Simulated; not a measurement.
# LaSiRu: a trial structure relaxed

Aim: relax a trial structure of LaSiRu and see where it ends.

Program: an electronic-structure code. Level of theory: DFT PBE, scalar-relativistic, plane waves, PAW. These are calculated values, not measurements.

### 1 Starting point

The structure is trigonal, space group P-3m1 (No. 164). The conventional cell has a = 4.239 Å, b = 4.239 Å, c = 8.728 Å, α = 90.00°, β = 90.00°, γ = 120.00°. La (site symmetry 3m) has 4 Si at 2.33 to 2.45 Å as nearest neighbours. Si (site symmetry 3m) has 4 La at 2.33 to 2.45 Å as nearest neighbours. Ru (site symmetry 3m) is surrounded by 3 Ru at 2.57 Å and 1 La at 2.71 Å.

Structure file:

```cif
data_structure
_symmetry_space_group_name_H-M 'P-3m1'
_symmetry_Int_Tables_number 164
_cell_length_a 4.2386
_cell_length_b 4.2386
_cell_length_c 8.7284
_cell_angle_alpha 90.000
_cell_angle_beta 90.000
_cell_angle_gamma 120.000
_cell_volume 135.80
loop_
_atom_site_label
_atom_site_type_symbol
_atom_site_symmetry_multiplicity
_atom_site_Wyckoff_symbol
_atom_site_fract_x
_atom_site_fract_y
_atom_site_fract_z
_atom_site_occupancy
La1 La 2 d 0.33333 0.66667 0.64378 1
Si1 Si 2 d 0.33333 0.66667 0.37668 1
Ru1 Ru 2 d 0.33333 0.66667 0.95455 1
```

The cell is invented: random cell by space group and Wyckoff sites (P-3m1, No. 164). Its size is a rough estimate.

### 2 Probe: one point on a coarse mesh

input.yaml

```yaml
crystal:
  lattice:
    - [4.23855408, 0.0, 0.0]
    - [-2.11927704, 3.67069551, 0.0]
    - [0.0, 0.0, 8.7284073]
  atoms:
    - { symbol: La, position: [0.33333333, 0.66666667, 0.64377776] }
    - { symbol: La, position: [0.66666667, 0.33333333, 0.35622224] }
    - { symbol: Si, position: [0.33333333, 0.66666667, 0.3766766] }
    - { symbol: Si, position: [0.66666667, 0.33333333, 0.6233234] }
    - { symbol: Ru, position: [0.33333333, 0.66666667, 0.95454963] }
    - { symbol: Ru, position: [0.66666667, 0.33333333, 0.04545037] }
basis:
  ecutwfc: 420
kpoints:
  mp_grid: { grid: [6, 6, 2] }
hamiltonian:
  xc: pbe
scf:
  occupations: { method: gaussian, width: 0.1 }
  lower_state_search: "off"
output:
  forces: true
  stress: true
  eigenvalues: true
```

Command:

```sh
> dft run input.yaml --threads 1 --pin off --max-ram 2560MiB --backend cpu --events-out ev --progress --plain --runs-dir out
```

Log (excerpt; [...] marks lines left out):

```text
Warning: RAYON_NUM_THREADS=1 ignored (pool sized by the plan → 1); use --threads N
[...]
Pseudopotentials: kind: paw
Pseudopotential: La, paw, valence charge 11, recommended cutoff 420 eV (normal), La.paw
Pseudopotential: Si, paw, valence charge 4, recommended cutoff 420 eV (normal), Si.paw
Pseudopotential: Ru, paw, valence charge 16, recommended cutoff 420 eV (normal), Ru.paw
Functional definition: PBE
[...]
Crystal: 6 atoms, lattice volume = 135.800 Å³
Basis set: ecut = 420 eV, 2651 PW (Γ), exchange–correlation on 60×60×120 points (8 copies of the dense FFT grid, shifted against one another)
Bands: 38, of which v1, the nominal top of the filled ones, is band 31 counted from 1 (30 counted from 0)
[...]
SCF converged after 8 iterations
Free energy (F): -25517.017040 eV
[...]
E sigma→0 (E₀):  -25517.007854 eV
Entropy (-TS):   -0.018371 eV (-3.062 meV/atom)
Fermi energy:    11.641787 eV
[...]
--- Forces (eV/Å), atoms counted from 1 ---
  atom   1  La     0.00000000    -0.00000000     7.39589584
  atom   2  La    -0.00000000    -0.00000000    -7.39589584
  atom   3  Si    -0.00000000     0.00000000    -3.09410545
  atom   4  Si     0.00000000    -0.00000000     3.09410545
  atom   5  Ru     0.00000000     0.00000000     1.66008854
  atom   6  Ru    -0.00000000    -0.00000000    -1.66008854
[...]
--- Stress (GPa, compression-positive) ---
       28.151766      -0.000000       0.000000
       -0.000000      28.151766      -0.000000
        0.000000       0.000000      22.975719
  P = ⅓ Tr σ = 26.4264 GPa (264.264 kbar)
--- Band table (eV; the first three rows and the last of 14) ---
[...]
```

Wall time 5.7 s (1 thread of Arm Neoverse V1, shared host); peak memory 0.41 GiB.

The probe gives pressure 26.4 GPa, largest force 7.40 eV/Å, gap on this mesh none (metal). A cheap, loose relaxation comes first.

(Continued in part 2 of 3.)
